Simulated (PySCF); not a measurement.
# C4H3F3: core binding energies at several levels of theory, part 4 of 4

PySCF 2.14.0. Atoms count from 0.

### Step 9. Core-electron binding energies: SCAN, X2C

Job settings and geometry (Å):

```
{"job": {"kind": "xps", "basis": "def2-TZVP"}, "charge": 0, "multiplicity": 1}
C      1.922493     1.312233    -0.148520
C      1.117741     0.418130    -0.268492
C      0.136732    -0.651060    -0.411701
F      0.075519    -1.094321    -1.705614
C     -1.267136    -0.199579    -0.015952
F     -2.099235    -1.251265    -0.097618
F     -1.249002     0.232761     1.256919
H      2.642574     2.103213    -0.040084
H      0.402010    -1.501333     0.242556
H     -1.635638     0.606163    -0.674251
```

Method: delta-SCF UKS SCAN, def2-TZVP on the ionised atom, pcseg-1 elsewhere, spin-free X2C.

The program printed:

```text
ground state, core basis on atom 0 (C), 130 functions
  cycle   1  E = -453.67041427  |g| = 7.56e-01
  cycle   2  E = -453.49511433  |g| = 1.27e+00
  cycle   3  E = -453.76360398  |g| = 1.88e-01
  cycle   4  E = -453.76903872  |g| = 1.20e-01
  cycle   5  E = -453.77257806  |g| = 2.78e-02
  cycle   6  E = -453.77276781  |g| = 5.47e-03
  cycle   7  E = -453.77277155  |g| = 2.62e-03
  cycle   8  E = -453.77277444  |g| = 7.43e-04
  cycle   9  E = -453.77277407  |g| = 2.36e-04
  E(ground) = -453.77011856 Eh
hole in C 1s of atom 0
  cycle   1  E = -442.50001925  |g| = 1.46e+00
  cycle   2  E = -440.82376908  |g| = 2.03e+00
  cycle   3  E = -442.83719055  |g| = 6.65e-01
  cycle   4  E = -443.02612181  |g| = 2.69e-01
  cycle   5  E = -443.03785572  |g| = 1.81e-01
  cycle   6  E = -443.04989742  |g| = 4.11e-02
  cycle   7  E = -443.05069138  |g| = 2.37e-02
  cycle   8  E = -443.05105358  |g| = 1.02e-02
  cycle   9  E = -443.05133519  |g| = 6.16e-03
  cycle  10  E = -443.05144505  |g| = 6.01e-03
  cycle  11  E = -443.05147590  |g| = 2.09e-03
  cycle  12  E = -443.05147866  |g| = 6.65e-04
  cycle  13  E = -443.05147979  |g| = 3.03e-04
  E(ion) = -443.04818453 Eh   <S^2> = 0.8430   hole on atom = 1.000   binding energy = 291.759 eV
ground state, core basis on atom 1 (C), 130 functions
  cycle   1  E = -453.77471285  |g| = 3.54e-02
  cycle   2  E = -453.77268457  |g| = 9.42e-02
  cycle   3  E = -453.77501368  |g| = 9.43e-03
  cycle   4  E = -453.77503337  |g| = 3.11e-03
  cycle   5  E = -453.77503440  |g| = 9.99e-04
  cycle   6  E = -453.77503727  |g| = 2.45e-04
  E(ground) = -453.77284271 Eh
hole in C 1s of atom 1
  cycle   1  E = -442.50154716  |g| = 1.47e+00
  cycle   2  E = -441.51929597  |g| = 1.84e+00
  cycle   3  E = -442.65582801  |g| = 9.29e-01
  cycle   4  E = -443.00241776  |g| = 2.63e-01
  cycle   5  E = -443.03703217  |g| = 1.18e-01
  cycle   6  E = -443.04446144  |g| = 3.89e-02
  cycle   7  E = -443.04515264  |g| = 1.75e-02
  cycle   8  E = -443.04552860  |g| = 9.66e-03
  cycle   9  E = -443.04589030  |g| = 5.85e-03
  cycle  10  E = -443.04599618  |g| = 4.43e-03
  cycle  11  E = -443.04601462  |g| = 2.46e-03
  cycle  12  E = -443.04602108  |g| = 7.90e-04
  cycle  13  E = -443.04602162  |g| = 4.70e-04
  E(ion) = -443.04253441 Eh   <S^2> = 0.8530   hole on atom = 1.000   binding energy = 291.987 eV
ground state, core basis on atom 2 (C), 130 functions
  cycle   1  E = -453.77554033  |g| = 3.16e-02
  cycle   2  E = -453.77440393  |g| = 7.37e-02
  cycle   3  E = -453.77572785  |g| = 1.28e-02
  cycle   4  E = -453.77576387  |g| = 4.26e-03
  cycle   5  E = -453.77576949  |g| = 1.25e-03
  cycle   6  E = -453.77576785  |g| = 3.60e-04
  E(ground) = -453.77234193 Eh
hole in C 1s of atom 2
  cycle   1  E = -442.40024115  |g| = 1.47e+00
  cycle   2  E = -440.52016702  |g| = 2.32e+00
  cycle   3  E = -442.62976193  |g| = 7.78e-01
  cycle   4  E = -442.80275075  |g| = 5.21e-01
  cycle   5  E = -442.91382270  |g| = 1.97e-01
  cycle   6  E = -442.93114458  |g| = 9.76e-02
  cycle   7  E = -442.93469228  |g| = 2.16e-02
  cycle   8  E = -442.93490609  |g| = 6.09e-03
  cycle   9  E = -442.93493350  |g| = 4.90e-03
  cycle  10  E = -442.93495341  |g| = 2.49e-03
  cycle  11  E = -442.93496425  |g| = 1.58e-03
  cycle  12  E = -442.93497097  |g| = 1.11e-03
  cycle  13  E = -442.93497631  |g| = 9.54e-04
  cycle  14  E = -442.93498038  |g| = 7.55e-04
  cycle  15  E = -442.93498253  |g| = 6.14e-04
  cycle  16  E = -442.93498392  |g| = 2.23e-04
  E(ion) = -442.93240769 Eh   <S^2> = 0.7760   hole on atom = 1.000   binding energy = 294.970 eV
ground state, core basis on atom 3 (F), 130 functions
  cycle   1  E = -453.80892933  |g| = 5.61e-02
  cycle   2  E = -453.80827140  |g| = 8.34e-02
  cycle   3  E = -453.80925507  |g| = 1.10e-02
  cycle   4  E = -453.80926847  |g| = 4.70e-03
  cycle   5  E = -453.80927165  |g| = 2.17e-03
  cycle   6  E = -453.80927367  |g| = 3.38e-04
  E(ground) = -453.80737913 Eh
hole in F 1s of atom 3
  cycle   1  E = -427.43697038  |g| = 2.46e+00
  cycle   2  E = -426.78234392  |g| = 2.13e+00
  cycle   3  E = -427.79789012  |g| = 9.71e-01
  cycle   4  E = -428.08233812  |g| = 6.37e-01
  cycle   5  E = -428.27015028  |g| = 2.49e-01
  cycle   6  E = -428.30242394  |g| = 6.72e-02
  cycle   7  E = -428.30405600  |g| = 2.61e-02
  cycle   8  E = -428.30428304  |g| = 6.20e-03
  cycle   9  E = -428.30429952  |g| = 1.88e-03
  cycle  10  E = -428.30430298  |g| = 1.19e-03
  cycle  11  E = -428.30430226  |g| = 6.31e-04
  cycle  12  E = -428.30430318  |g| = 3.85e-04
  E(ion) = -428.30883613 Eh   <S^2> = 0.7572   hole on atom = 1.000   binding energy = 693.851 eV
ground state, core basis on atom 4 (C), 130 functions
  cycle   1  E = -453.77699947  |g| = 7.14e-02
  cycle   2  E = -453.77545761  |g| = 1.21e-01
  cycle   3  E = -453.77774348  |g| = 1.07e-02
  cycle   4  E = -453.77775073  |g| = 8.64e-03
  cycle   5  E = -453.77776794  |g| = 1.06e-03
  cycle   6  E = -453.77776910  |g| = 5.25e-04
  cycle   7  E = -453.77777028  |g| = 1.48e-04
  E(ground) = -453.77401649 Eh
hole in C 1s of atom 4
  cycle   1  E = -442.35298558  |g| = 1.47e+00
  cycle   2  E = -435.20961976  |g| = 3.21e+00
  cycle   3  E = -434.50043847  |g| = 3.56e+00
  cycle   4  E = -442.70690959  |g| = 6.30e-01
  cycle   5  E = -442.72869868  |g| = 6.49e-01
  cycle   6  E = -442.87412007  |g| = 1.04e-01
  cycle   7  E = -442.87118994  |g| = 1.26e-01
  cycle   8  E = -442.87742040  |g| = 5.63e-02
  cycle   9  E = -442.87904670  |g| = 1.16e-02
  cycle  10  E = -442.87910127  |g| = 2.10e-03
  cycle  11  E = -442.87910439  |g| = 1.12e-03
  cycle  12  E = -442.87910516  |g| = 8.32e-04
  cycle  13  E = -442.87910603  |g| = 4.71e-04
  E(ion) = -442.87691026 Eh   <S^2> = 0.7700   hole on atom = 1.000   binding energy = 296.525 eV
ground state, core basis on atom 5 (F), 130 functions
  cycle   1  E = -453.80820405  |g| = 5.80e-02
  cycle   2  E = -453.80758579  |g| = 8.26e-02
  cycle   3  E = -453.80854155  |g| = 1.41e-02
  cycle   4  E = -453.80855960  |g| = 8.28e-03
  cycle   5  E = -453.80857408  |g| = 3.28e-03
  cycle   6  E = -453.80857725  |g| = 4.03e-04
  E(ground) = -453.80662694 Eh
hole in F 1s of atom 5
  cycle   1  E = -427.42476615  |g| = 2.46e+00
  cycle   2  E = -425.86252381  |g| = 2.34e+00
  cycle   3  E = -427.38003866  |g| = 1.25e+00
  cycle   4  E = -428.19392534  |g| = 4.42e-01
  cycle   5  E = -428.13169500  |g| = 5.23e-01
  cycle   6  E = -428.27582690  |g| = 1.10e-01
  cycle   7  E = -428.28073424  |g| = 3.81e-02
  cycle   8  E = -428.28119178  |g| = 1.14e-02
  cycle   9  E = -428.28123928  |g| = 3.51e-03
  cycle  10  E = -428.28124551  |g| = 1.00e-03
  cycle  11  E = -428.28124596  |g| = 3.79e-04
  E(ion) = -428.28628550 Eh   <S^2> = 0.7564   hole on atom = 1.000   binding energy = 694.444 eV
ground state, core basis on atom 6 (F), 130 functions
  cycle   1  E = -453.80746772  |g| = 9.50e-02
  cycle   2  E = -453.80467002  |g| = 1.61e-01
  cycle   3  E = -453.80863041  |g| = 1.37e-02
  cycle   4  E = -453.80862362  |g| = 1.32e-02
  cycle   5  E = -453.80867062  |g| = 2.50e-03
  cycle   6  E = -453.80867035  |g| = 5.76e-04
  cycle   7  E = -453.80867012  |g| = 5.56e-05
  E(ground) = -453.80673151 Eh
hole in F 1s of atom 6
  cycle   1  E = -427.42145536  |g| = 2.46e+00
  cycle   2  E = -426.59541242  |g| = 2.18e+00
  cycle   3  E = -427.89350495  |g| = 8.72e-01
  cycle   4  E = -428.15085744  |g| = 5.23e-01
  cycle   5  E = -428.22195403  |g| = 3.24e-01
  cycle   6  E = -428.27431732  |g| = 9.41e-02
  cycle   7  E = -428.27766689  |g| = 3.73e-02
  cycle   8  E = -428.27821399  |g| = 4.73e-03
  cycle   9  E = -428.27822606  |g| = 1.73e-03
  cycle  10  E = -428.27822573  |g| = 8.00e-04
  cycle  11  E = -428.27822557  |g| = 4.18e-04
  E(ion) = -428.28313132 Eh   <S^2> = 0.7563   hole on atom = 1.000   binding energy = 694.533 eV
```

It took 42 s on 1 thread of Intel Xeon Platinum 8488C, shared host; peak memory 0.55 GiB.

The holes in one table. −ε is the ground-state orbital energy:

```
     hole  stands for                     environment          ΔSCF (eV)  −ε (eV)   ⟨S²⟩
C1s on C0          C0          terminal alkyne carbon             291.76    274.3  0.843
C1s on C1          C1                   alkyne carbon  291.99 (doubtful)    274.4  0.853
C1s on C2          C2  propargylic sp3 CH bonded to F             294.97    277.2  0.776
F1s on F3          F3       fluorine on an sp3 carbon             693.85    667.3  0.757
C1s on C4          C4            sp3 CH bonded to 2 F             296.53    278.5  0.770
F1s on F5          F5         fluorine of a CF2 group             694.44    667.6  0.756
F1s on F6          F6         fluorine of a CF2 group             694.53    667.7  0.756
```

Doubtful: the ion did not converge, its hole moved, or its ⟨S²⟩ is well above 0.75. Rows just under that mark are hardly safer.

### Step 10. Core holes by ΔSCF: SCAN, non-relativistic

The job, as its differences from that of step 9:

```diff
@@ -1,2 +1,2 @@
-{"job": {"kind": "xps", "basis": "def2-TZVP"}, "charge": 0, "multiplicity": 1}
+{"job": {"kind": "xps", "x2c": false}, "charge": 0, "multiplicity": 1}
 C      1.922493     1.312233    -0.148520
```

Method: delta-SCF UKS SCAN, pcX-2 on the ionised atom, pcseg-1 elsewhere, non-relativistic.

The program printed:

```text
ground state, core basis on atom 0 (C), 144 functions
  cycle   1  E = -453.36640175  |g| = 7.50e-01
  cycle   2  E = -453.19666860  |g| = 1.25e+00
  cycle   3  E = -453.45681266  |g| = 1.93e-01
  cycle   4  E = -453.46239821  |g| = 1.24e-01
  cycle   5  E = -453.46615074  |g| = 2.87e-02
  cycle   6  E = -453.46634693  |g| = 5.54e-03
  cycle   7  E = -453.46635080  |g| = 2.71e-03
  cycle   8  E = -453.46635325  |g| = 7.76e-04
  cycle   9  E = -453.46635374  |g| = 2.55e-04
  E(ground) = -453.46324747 Eh
hole in C 1s of atom 0
  cycle   1  E = -442.19564048  |g| = 1.50e+00
  cycle   2  E = -440.44211160  |g| = 2.21e+00
  cycle   3  E = -442.59956246  |g| = 5.96e-01
  cycle   4  E = -442.72866198  |g| = 3.26e-01
  cycle   5  E = -442.74810802  |g| = 1.99e-01
  cycle   6  E = -442.76329760  |g| = 4.09e-02
  cycle   7  E = -442.76411150  |g| = 2.62e-02
  cycle   8  E = -442.76454186  |g| = 1.16e-02
  cycle   9  E = -442.76479686  |g| = 6.28e-03
  cycle  10  E = -442.76491258  |g| = 5.32e-03
  cycle  11  E = -442.76493509  |g| = 1.92e-03
  cycle  12  E = -442.76493809  |g| = 6.10e-04
  cycle  13  E = -442.76493891  |g| = 2.11e-04
  E(ion) = -442.76138578 Eh   <S^2> = 0.8511   hole on atom = 1.000   binding energy = 291.212 eV
ground state, core basis on atom 1 (C), 144 functions
  cycle   1  E = -453.46738277  |g| = 4.95e-02
  cycle   2  E = -453.46570931  |g| = 8.59e-02
  cycle   3  E = -453.46742618  |g| = 2.89e-02
  cycle   4  E = -453.46763180  |g| = 7.71e-03
  cycle   5  E = -453.46764523  |g| = 1.53e-03
  cycle   6  E = -453.46764510  |g| = 2.72e-04
  E(ground) = -453.46500833 Eh
hole in C 1s of atom 1
  cycle   1  E = -442.19633121  |g| = 1.51e+00
  cycle   2  E = -441.15518330  |g| = 2.02e+00
  cycle   3  E = -442.45919224  |g| = 8.28e-01
  cycle   4  E = -442.69425339  |g| = 3.36e-01
  cycle   5  E = -442.75042999  |g| = 1.08e-01
  cycle   6  E = -442.75676082  |g| = 3.87e-02
  cycle   7  E = -442.75748099  |g| = 2.11e-02
  cycle   8  E = -442.75791862  |g| = 1.03e-02
  cycle   9  E = -442.75822925  |g| = 6.57e-03
  cycle  10  E = -442.75834558  |g| = 4.42e-03
  cycle  11  E = -442.75836572  |g| = 2.86e-03
  cycle  12  E = -442.75836916  |g| = 7.69e-04
  cycle  13  E = -442.75837022  |g| = 3.64e-04
  E(ion) = -442.75462387 Eh   <S^2> = 0.8605   hole on atom = 1.000   binding energy = 291.444 eV
ground state, core basis on atom 2 (C), 144 functions
  cycle   1  E = -453.46814350  |g| = 4.54e-02
  cycle   2  E = -453.46744378  |g| = 5.84e-02
  cycle   3  E = -453.46796272  |g| = 3.57e-02
  cycle   4  E = -453.46828015  |g| = 9.51e-03
  cycle   5  E = -453.46830011  |g| = 1.73e-03
  cycle   6  E = -453.46829899  |g| = 4.75e-04
  E(ground) = -453.46459183 Eh
hole in C 1s of atom 2
  cycle   1  E = -442.09384457  |g| = 1.51e+00
  cycle   2  E = -440.12209858  |g| = 2.48e+00
  cycle   3  E = -442.37175160  |g| = 7.40e-01
  cycle   4  E = -442.50369567  |g| = 5.34e-01
  cycle   5  E = -442.62270326  |g| = 1.97e-01
  cycle   6  E = -442.63922712  |g| = 1.02e-01
  cycle   7  E = -442.64316592  |g| = 2.14e-02
  cycle   8  E = -442.64337313  |g| = 6.79e-03
  cycle   9  E = -442.64340502  |g| = 5.02e-03
  cycle  10  E = -442.64342269  |g| = 2.57e-03
  cycle  11  E = -442.64343531  |g| = 1.69e-03
  cycle  12  E = -442.64344472  |g| = 1.21e-03
  cycle  13  E = -442.64345078  |g| = 1.04e-03
  cycle  14  E = -442.64345631  |g| = 7.73e-04
  cycle  15  E = -442.64345912  |g| = 7.56e-04
  cycle  16  E = -442.64346149  |g| = 2.78e-04
  E(ion) = -442.64097044 Eh   <S^2> = 0.7781   hole on atom = 1.000   binding energy = 294.526 eV
ground state, core basis on atom 3 (F), 144 functions
  cycle   1  E = -453.50259585  |g| = 6.30e-02
  cycle   2  E = -453.50226505  |g| = 5.94e-02
  cycle   3  E = -453.50266438  |g| = 2.89e-02
  cycle   4  E = -453.50277424  |g| = 3.80e-03
  cycle   5  E = -453.50277687  |g| = 1.16e-03
  cycle   6  E = -453.50277808  |g| = 6.56e-04
  cycle   7  E = -453.50277538  |g| = 1.41e-04
  E(ground) = -453.50118668 Eh
hole in F 1s of atom 3
  cycle   1  E = -427.15568535  |g| = 2.57e+00
  cycle   2  E = -426.46639837  |g| = 2.40e+00
  cycle   3  E = -427.59863040  |g| = 9.17e-01
  cycle   4  E = -427.78211444  |g| = 6.84e-01
  cycle   5  E = -428.01558905  |g| = 2.43e-01
  cycle   6  E = -428.04587681  |g| = 6.86e-02
  cycle   7  E = -428.04770051  |g| = 2.66e-02
  cycle   8  E = -428.04793872  |g| = 6.72e-03
  cycle   9  E = -428.04795677  |g| = 1.95e-03
  cycle  10  E = -428.04795830  |g| = 1.19e-03
  cycle  11  E = -428.04796033  |g| = 6.66e-04
  cycle  12  E = -428.04796043  |g| = 4.06e-04
  E(ion) = -428.05257154 Eh   <S^2> = 0.7579   hole on atom = 1.000   binding energy = 692.492 eV
ground state, core basis on atom 4 (C), 144 functions
  cycle   1  E = -453.47004902  |g| = 7.84e-02
  cycle   2  E = -453.46868499  |g| = 1.15e-01
  cycle   3  E = -453.47072535  |g| = 1.47e-02
  cycle   4  E = -453.47071791  |g| = 1.35e-02
  cycle   5  E = -453.47076327  |g| = 2.37e-03
  cycle   6  E = -453.47076530  |g| = 7.49e-04
  cycle   7  E = -453.47076669  |g| = 1.44e-04
  E(ground) = -453.46670227 Eh
hole in C 1s of atom 4
  cycle   1  E = -442.04631756  |g| = 1.50e+00
  cycle   2  E = -434.76212436  |g| = 3.44e+00
  cycle   3  E = -440.49126791  |g| = 2.09e+00
  cycle   4  E = -442.48068607  |g| = 5.10e-01
  cycle   5  E = -442.51198698  |g| = 4.64e-01
  cycle   6  E = -442.57990735  |g| = 1.39e-01
  cycle   7  E = -442.58404704  |g| = 7.56e-02
  cycle   8  E = -442.58569084  |g| = 4.82e-02
  cycle   9  E = -442.58685515  |g| = 7.40e-03
  cycle  10  E = -442.58688183  |g| = 2.55e-03
  cycle  11  E = -442.58688653  |g| = 1.07e-03
  cycle  12  E = -442.58688750  |g| = 5.68e-04
  cycle  13  E = -442.58688863  |g| = 3.47e-04
  E(ion) = -442.58489057 Eh   <S^2> = 0.7716   hole on atom = 1.000   binding energy = 296.109 eV
ground state, core basis on atom 5 (F), 144 functions
  cycle   1  E = -453.50215547  |g| = 6.32e-02
  cycle   2  E = -453.50187074  |g| = 5.66e-02
  cycle   3  E = -453.50220575  |g| = 2.98e-02
  cycle   4  E = -453.50231093  |g| = 9.25e-03
  cycle   5  E = -453.50233290  |g| = 2.81e-03
  cycle   6  E = -453.50233425  |g| = 5.87e-04
  cycle   7  E = -453.50233590  |g| = 1.63e-04
  E(ground) = -453.50063781 Eh
hole in F 1s of atom 5
  cycle   1  E = -427.14383866  |g| = 2.57e+00
  cycle   2  E = -425.54359383  |g| = 2.60e+00
  cycle   3  E = -427.25612783  |g| = 1.16e+00
  cycle   4  E = -427.92624890  |g| = 4.61e-01
  cycle   5  E = -427.88568411  |g| = 5.07e-01
  cycle   6  E = -428.02004397  |g| = 1.06e-01
  cycle   7  E = -428.02440327  |g| = 4.18e-02
  cycle   8  E = -428.02499188  |g| = 8.68e-03
  cycle   9  E = -428.02501964  |g| = 3.04e-03
  cycle  10  E = -428.02502317  |g| = 9.77e-04
  cycle  11  E = -428.02502375  |g| = 4.08e-04
  E(ion) = -428.03008252 Eh   <S^2> = 0.7570   hole on atom = 1.000   binding energy = 693.089 eV
ground state, core basis on atom 6 (F), 144 functions
  cycle   1  E = -453.50106621  |g| = 1.01e-01
  cycle   2  E = -453.49862723  |g| = 1.50e-01
  cycle   3  E = -453.50207579  |g| = 2.15e-02
  cycle   4  E = -453.50202921  |g| = 2.27e-02
  cycle   5  E = -453.50215574  |g| = 3.52e-03
  cycle   6  E = -453.50216136  |g| = 8.51e-04
  cycle   7  E = -453.50216104  |g| = 8.09e-05
  E(ground) = -453.50053628 Eh
hole in F 1s of atom 6
  cycle   1  E = -427.14014826  |g| = 2.57e+00
  cycle   2  E = -426.27731388  |g| = 2.45e+00
  cycle   3  E = -427.67916961  |g| = 8.26e-01
  cycle   4  E = -427.87751696  |g| = 5.53e-01
  cycle   5  E = -427.96747491  |g| = 3.19e-01
  cycle   6  E = -428.01822996  |g| = 8.87e-02
  cycle   7  E = -428.02113255  |g| = 3.90e-02
  cycle   8  E = -428.02174138  |g| = 4.69e-03
  cycle   9  E = -428.02175170  |g| = 1.77e-03
  cycle  10  E = -428.02175304  |g| = 7.59e-04
  cycle  11  E = -428.02175212  |g| = 3.97e-04
  E(ion) = -428.02676958 Eh   <S^2> = 0.7569   hole on atom = 1.000   binding energy = 693.176 eV
```

Run time: 44 s. Hardware: 1 thread of Intel Xeon Platinum 8488C, shared host; peak memory 0.55 GiB.

Binding energies by hole, beside the orbital energy of the ground state; the difference holds orbital relaxation and, for a density functional, its self-interaction error:

```
     hole  stands for                     environment          ΔSCF (eV)  −ε (eV)   ⟨S²⟩
C1s on C0          C0          terminal alkyne carbon  291.21 (doubtful)    274.3  0.851
C1s on C1          C1                   alkyne carbon  291.44 (doubtful)    274.4  0.860
C1s on C2          C2  propargylic sp3 CH bonded to F             294.53    277.2  0.778
F1s on F3          F3       fluorine on an sp3 carbon             692.49    666.6  0.758
C1s on C4          C4            sp3 CH bonded to 2 F             296.11    278.5  0.772
F1s on F5          F5         fluorine of a CF2 group             693.09    666.9  0.757
F1s on F6          F6         fluorine of a CF2 group             693.18    667.0  0.757
```

Doubtful: the ion did not converge, its hole moved, or its ⟨S²⟩ is well above 0.75.

### Step 11. Results

What follows sums up all 4 parts.

| quantity | value |
| --- | --- |
| point group | C1 |
| rotational constants (main isotopes) | 4.04, 2.12, 1.45 GHz |
| F1s binding energies, SCAN/pcX-2 | F6 693.82, F5 693.73, F3 693.13 eV |
| C1s binding energies, SCAN/pcX-2 (standing for 2 of 4 atoms) | C4 296.20, C2 294.63 eV |
| C1s binding energies, B3LYP/pcX-2 | C4 296.28, C2 294.68, C1 291.72, C0 291.51 eV |
| F1s binding energies, B3LYP/pcX-2 | F6 693.48, F5 693.40, F3 692.82 eV |
| C1s binding energies, PBE0/pcX-2 | C4 295.72, C2 294.15, C1 291.18, C0 290.95 eV |
| F1s binding energies, PBE0/pcX-2 | F6 692.91, F5 692.83, F3 692.26 eV |
| C1s binding energies, PBE/pcX-2 | C4 295.03, C2 293.53, C1 290.70, C0 290.44 eV |
| F1s binding energies, PBE/pcX-2 | F6 692.56, F5 692.49, F3 691.92 eV |
| F1s binding energies, HF/pcX-2 | F6 693.09, F5 693.00, F3 692.40 eV |
| C1s binding energies, HF/pcX-2 (standing for 1 of 4 atoms) | C4 296.67 eV |
| C1s binding energies, SCAN/pcX-1 (standing for 3 of 4 atoms) | C4 296.20, C2 294.63, C0 291.40 eV |
| F1s binding energies, SCAN/pcX-1 | F6 693.98, F5 693.89, F3 693.26 eV |
| C1s binding energies, SCAN/def2-TZVP (standing for 3 of 4 atoms) | C4 296.53, C2 294.97, C0 291.76 eV |
| F1s binding energies, SCAN/def2-TZVP | F6 694.53, F5 694.44, F3 693.85 eV |
| F1s binding energies, SCAN/pcX-2, non-relativistic | F6 693.18, F5 693.09, F3 692.49 eV |
| C1s binding energies, SCAN/pcX-2, non-relativistic (standing for 2 of 4 atoms) | C4 296.11, C2 294.53 eV |

What this shows: The start of the PBE0/def2-SVP relaxation was shaken at random by about 0.01 Å, so part of the energy gained, and of the first lengths quoted, undoes that. At SCAN/pcX-2: The C1s levels kept as sound span 1.58 eV, from C2 (propargylic sp3 CH bonded to F) up to C4 (sp3 CH bonded to 2 F). Only 2 of the 4 C atoms are covered by sound results. At B3LYP/pcX-2: The C1s levels kept as sound span 4.77 eV, from C0 (terminal alkyne carbon) up to C4 (sp3 CH bonded to 2 F). At PBE0/pcX-2: F6 (fluorine of a CF2 group) binds its F1s electron 0.65 eV more tightly than F3 (fluorine on an sp3 carbon). At HF/pcX-2: F6 (fluorine of a CF2 group) binds its F1s electron 0.69 eV more tightly than F3 (fluorine on an sp3 carbon). At SCAN/pcX-1: The C1s levels kept as sound span 4.80 eV, from C0 (terminal alkyne carbon) up to C4 (sp3 CH bonded to 2 F). Only 3 of the 4 C atoms are covered by sound results. At SCAN/pcX-1: The F1s levels kept as sound span 0.72 eV, from F3 (fluorine on an sp3 carbon) up to F6 (fluorine of a CF2 group).
